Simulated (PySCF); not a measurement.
# C₈H₈N+: excited-state relaxation

Wanted: excited-state relaxation for C₈H₈N+ (`C#Cc1cc[n+](C)cc1`).

Programs: PySCF 2.14.0, with routines of our own; each step states its level. All values are computed. Atoms count from 0.

## (1) The system as given

17 atoms, charge 1, multiplicity 1; geometry from: GFN2-xTB.

## (2) Geometry optimisation at BHandHLYP/def2-SV(P)

What the job is given:

```
{"job": {"xc": "BHandHLYP", "basis": "def2-SV(P)", "grid": 1, "kind": "geom"}, "charge": 1, "multiplicity": 1}
C      4.046302    -0.123411    -0.112551
C      2.844586    -0.087892    -0.062545
C      1.440422    -0.048795    -0.027094
C      0.682289    -0.424372    -1.145910
C     -0.688933    -0.369072    -1.085411
N     -1.325201     0.034697     0.022625
C     -2.768290     0.099051     0.068375
C     -0.623062     0.395293     1.109530
C      0.748292     0.366168     1.122173
H      5.097106    -0.152923    -0.152134
H      1.171921    -0.752802    -2.048720
H     -1.296120    -0.650788    -1.932934
H     -3.094347     1.130534     0.211646
H     -3.196559    -0.276815    -0.857668
H     -3.146940    -0.497804     0.898931
H     -1.188080     0.710896     1.974543
H      1.289617     0.660065     2.007232
```

The run is started by

```console
OMP_NUM_THREADS=1 python excited_run.py task.json out
```

The driver reads the jobs from task.json and runs them one after another.

The program printed:

```text
step   0  E = -363.60174940  max force = 0.021070
step   1  E = -363.60273030  max force = 0.004152
step   2  E = -363.60276405  max force = 0.000997
step   3  E = -363.60276406  max force = 0.001915
step   4  E = -363.60277474  max force = 0.000558
step   5  E = -363.60277689  max force = 0.000399
optimisation converged
```

Wall time 42 s (1 thread of Arm Neoverse V1, shared host); peak memory 0.63 GiB.

Step by step:

| step | energy from step 0 (eV) | largest force component (eV/Å) |
| --- | --- | --- |
| 0 | 0.0000 | 1.0835 |
| 1 | -0.0267 | 0.2135 |
| 2 | -0.0276 | 0.0513 |
| 3 | -0.0276 | 0.0985 |
| 4 | -0.0279 | 0.0287 |
| 5 | -0.0280 | 0.0205 |

Close pairs (by a distance rule), those that changed most:

| bond | before (Å) | after (Å) | change (Å) |
| --- | --- | --- | --- |
| N5–C6 | 1.445 | 1.470 | +0.025 |
| C0–H9 | 1.052 | 1.071 | +0.019 |
| C1–C2 | 1.405 | 1.419 | +0.013 |
| C3–H10 | 1.078 | 1.083 | +0.005 |
| C8–H16 | 1.078 | 1.083 | +0.005 |
| C7–H15 | 1.080 | 1.084 | +0.004 |
| C4–H11 | 1.080 | 1.083 | +0.003 |
| C0–C1 | 1.203 | 1.201 | -0.002 |

The end geometry stands in the next job.

| at the end point | value |
| --- | --- |
| rotational constants (GHz, main isotopes) | 5.718, 0.993, 0.851 |

## (3) Excited-state relaxation: TDA BHandHLYP/def2-SV(P)

What the job is given:

```
{"job": {"kind": "xopt", "state": "S1", "method": "TDA", "freq": false, "xc": "BHandHLYP", "basis": "def2-SV(P)", "grid": 1}, "charge": 1, "multiplicity": 1}
C      4.099165    -0.083634    -0.165286
C      2.899033    -0.045747    -0.147569
C      1.481475     0.000891    -0.119083
C      0.722039    -0.364073    -1.238433
C     -0.649254    -0.307853    -1.177703
N     -1.282553     0.091471    -0.063651
C     -2.750150     0.155744    -0.016240
C     -0.577575     0.447240     1.025183
C      0.793138     0.414352     1.032419
H      5.169563    -0.118211    -0.184211
H      1.202297    -0.691276    -2.152498
H     -1.271549    -0.582027    -2.021150
H     -3.064211     1.193492     0.118800
H     -3.155326    -0.227676    -0.952075
H     -3.112579    -0.455627     0.812910
H     -1.151276     0.759384     1.890419
H      1.331405     0.706935     1.925693
```

With the program's defaults for keys left out, this is: TDA BHandHLYP/def2-SV(P) excited-state geometry optimisation, gas phase.

The program printed:

```text
final grid: 66336 points
cycle   1  E = -363.5294367968  dE =  2.225e+00  |g| = 4.761e-01  |ddm| = 4.586e+00
cycle   2  E = -363.5281624922  dE =  1.274e-03  |g| = 5.386e-01  |ddm| = 1.209e+00
cycle   3  E = -363.6011461272  dE = -7.298e-02  |g| = 7.616e-02  |ddm| = 5.902e-01
cycle   4  E = -363.6024510228  dE = -1.305e-03  |g| = 3.690e-02  |ddm| = 1.328e-01
cycle   5  E = -363.6027700411  dE = -3.190e-04  |g| = 4.285e-03  |ddm| = 3.919e-02
cycle   6  E = -363.6027729905  dE = -2.949e-06  |g| = 3.737e-03  |ddm| = 8.507e-03
cycle   7  E = -363.6027766198  dE = -3.629e-06  |g| = 7.971e-04  |ddm| = 3.750e-03
cycle   8  E = -363.6027768558  dE = -2.360e-07  |g| = 2.811e-04  |ddm| = 1.167e-03
cycle   9  E = -363.6027768820  dE = -2.628e-08  |g| = 7.028e-05  |ddm| = 3.654e-04
cycle  10  E = -363.6027768858  dE = -3.740e-09  |g| = 2.850e-05  |ddm| = 1.631e-04
cycle  11  E = -363.6027768863  dE = -4.958e-10  |g| = 1.024e-05  |ddm| = 5.669e-05
converged SCF energy = -363.6027768863

vertical S1 at the ground-state geometry: 4.5020 eV
step    E(state)/Eh    max force   excitation/eV  root
  0    -363.43022474   0.191685     4.6075      1
  1    -363.44508467   0.018893     3.7872      1
  2    -363.44887426   0.007761     3.7835      1
  3    -363.44844285   0.015244     3.7743      1
  4    -363.45003661   0.004861     3.7512      1
  5    -363.45006245   0.005286     3.7295      1
  6    -363.45029387   0.003467     3.7275      1
  7    -363.45049241   0.004075     3.6971      1
  8    -363.45091495   0.005776     3.6093      1
  9    -363.45155533   0.009090     3.4365      1
 10    -363.45198174   0.007635     3.1237      1
 11    -363.45229953   0.003372     3.2238      1
 12    -363.45233398   0.004471     3.1613      1
 13    -363.45242287   0.000409     3.1466      1
 14    -363.45242367   0.000093     3.1462      1
optimisation converged
vertical emission 3.1462 eV, adiabatic 4.0913 eV, Stokes shift 1.3558 eV, reorganisation 0.4107 (excited) and 0.9451 eV (ground)
in 1,4-dioxane: absorption 4.6886 eV (f = 0.0000, root 1), emission 3.2646 eV (f = 0.0014, root 1)
in dichloromethane: absorption 4.8649 eV (f = 0.0000, root 1), emission 3.3801 eV (f = 0.0018, root 1)
```

Wall time 4.5 min (1 thread of Arm Neoverse V1, shared host); peak memory 1 GiB.

In short:

| quantity | value |
| --- | --- |
| vertical absorption, S1 | 4.50 eV |
| adiabatic energy, S1 | 4.09 eV |
| vertical emission, S1 | 3.15 eV |
| Stokes shift, S1 | 1.36 eV |
| geometry moved (RMSD), S1 | 0.119 Å |

Bonds of the start that changed most:

| bond | start (Å) | end (Å) |
| --- | --- | --- |
| C0–C1 | 1.201 | 1.298 |
| C1–C2 | 1.419 | 1.364 |
| C2–C3 | 1.401 | 1.431 |
| C8–C2 | 1.404 | 1.433 |
| C3–C4 | 1.374 | 1.359 |
| C7–C8 | 1.371 | 1.357 |

## (4) Excited-state relaxation: UKS BHandHLYP/def2-SV(P)

Settings changed since step 3:

```diff
@@ -1,2 +1,2 @@
-{"job": {"kind": "xopt", "state": "S1", "method": "TDA", "freq": false, "xc": "BHandHLYP", "basis": "def2-SV(P)", "grid": 1}, "charge": 1, "multiplicity": 1}
+{"job": {"kind": "xopt", "state": "T1", "method": "UKS", "freq": false, "xc": "BHandHLYP", "basis": "def2-SV(P)", "grid": 1}, "charge": 1, "multiplicity": 1}
 C      4.099165    -0.083634    -0.165286
```

With the program's defaults for keys left out, this is: UKS BHandHLYP/def2-SV(P) excited-state geometry optimisation, gas phase.

The program printed:

```text
final grid: 66336 points
cycle   1  E = -363.5294367968  dE =  2.225e+00  |g| = 4.761e-01  |ddm| = 4.586e+00
cycle   2  E = -363.5281624922  dE =  1.274e-03  |g| = 5.386e-01  |ddm| = 1.209e+00
cycle   3  E = -363.6011461272  dE = -7.298e-02  |g| = 7.616e-02  |ddm| = 5.902e-01
cycle   4  E = -363.6024510228  dE = -1.305e-03  |g| = 3.690e-02  |ddm| = 1.328e-01
cycle   5  E = -363.6027700411  dE = -3.190e-04  |g| = 4.285e-03  |ddm| = 3.919e-02
cycle   6  E = -363.6027729905  dE = -2.949e-06  |g| = 3.737e-03  |ddm| = 8.507e-03
cycle   7  E = -363.6027766198  dE = -3.629e-06  |g| = 7.971e-04  |ddm| = 3.750e-03
cycle   8  E = -363.6027768558  dE = -2.360e-07  |g| = 2.811e-04  |ddm| = 1.167e-03
cycle   9  E = -363.6027768820  dE = -2.628e-08  |g| = 7.028e-05  |ddm| = 3.654e-04
cycle  10  E = -363.6027768858  dE = -3.740e-09  |g| = 2.850e-05  |ddm| = 1.631e-04
cycle  11  E = -363.6027768863  dE = -4.958e-10  |g| = 1.024e-05  |ddm| = 5.669e-05
converged SCF energy = -363.6027768863

vertical T1 at the ground-state geometry: 3.3288 eV
step    E(state)/Eh    max force   <S^2>
  0    -363.47383733   0.147544    2.0391
  1    -363.48532019   0.034386    2.0448
  2    -363.49256544   0.020518    2.0445
  3    -363.49429883   0.012637    2.0413
  4    -363.49472910   0.009908    2.0415
  5    -363.49516803   0.007626    2.0423
  6    -363.49545367   0.005304    2.0417
  7    -363.49559601   0.001855    2.0418
  8    -363.49561218   0.002578    2.0417
  9    -363.49566942   0.001032    2.0417
 10    -363.49570073   0.000793    2.0417
 11    -363.49572357   0.001108    2.0418
 12    -363.49573026   0.000739    2.0418
 13    -363.49573437   0.000248    2.0418
optimisation converged
vertical emission 2.5047 eV, adiabatic 2.9128 eV, Stokes shift 0.8241 eV, reorganisation 0.4160 (excited) and 0.4081 eV (ground)
```

Wall time 3.4 min (1 thread of Arm Neoverse V1, shared host); peak memory 0.85 GiB.

Key values:

| quantity | value |
| --- | --- |
| vertical gap at the ground-state geometry, T1 | 3.33 eV |
| adiabatic energy, T1 | 2.91 eV |
| vertical gap at the relaxed geometry, T1 | 2.50 eV |
| difference of the two gaps, T1 | 0.82 eV |
| geometry moved (RMSD), T1 | 0.033 Å |

Bonds of the start that changed most:

| bond | start (Å) | end (Å) |
| --- | --- | --- |
| C1–C2 | 1.419 | 1.349 |
| C2–C3 | 1.401 | 1.464 |
| C8–C2 | 1.404 | 1.459 |
| C0–C1 | 1.201 | 1.245 |
| N5–C7 | 1.345 | 1.387 |
| C4–N5 | 1.342 | 1.371 |

## (5) Outcome

| quantity | value |
| --- | --- |
| rotational constants (main isotopes) | 5.72, 0.99, 0.85 GHz |
| vertical absorption, S1 (step 3, TDA BHandHLYP/def2-SV(P)) | 4.50 eV |
| adiabatic energy, S1 (step 3, TDA BHandHLYP/def2-SV(P)) | 4.09 eV |
| vertical emission, S1 (step 3, TDA BHandHLYP/def2-SV(P)) | 3.15 eV |
| Stokes shift, S1 (step 3, TDA BHandHLYP/def2-SV(P)) | 1.36 eV |
| vertical gap at the ground-state geometry, T1 (step 4, UKS BHandHLYP/def2-SV(P)) | 3.33 eV |
| adiabatic energy, T1 (step 4, UKS BHandHLYP/def2-SV(P)) | 2.91 eV |
| vertical gap at the relaxed geometry, T1 (step 4, UKS BHandHLYP/def2-SV(P)) | 2.50 eV |
| difference of the two gaps, T1 (step 4, UKS BHandHLYP/def2-SV(P)) | 0.82 eV |

**Reading.** The optimisation took 5 steps and gained 0.028 eV; among the bonded pairs, N5–C6 changed most, from 1.445 to 1.470 Å. No frequency check was run at this level, so the end point may be a saddle. Where no frequencies were run, the relaxed excited state may be a saddle. In step 3 (excited-state relaxation), among the bonds C0–C1 changes most, from 1.201 to 1.298 Å. In step 4 (excited-state relaxation), among the bonds C1–C2 changes most, from 1.419 to 1.349 Å. ΔSCF (UKS) and response values aren't on one footing and may follow different states, so their differences aren't method errors alone, and singlets and triplets from the two don't rank.
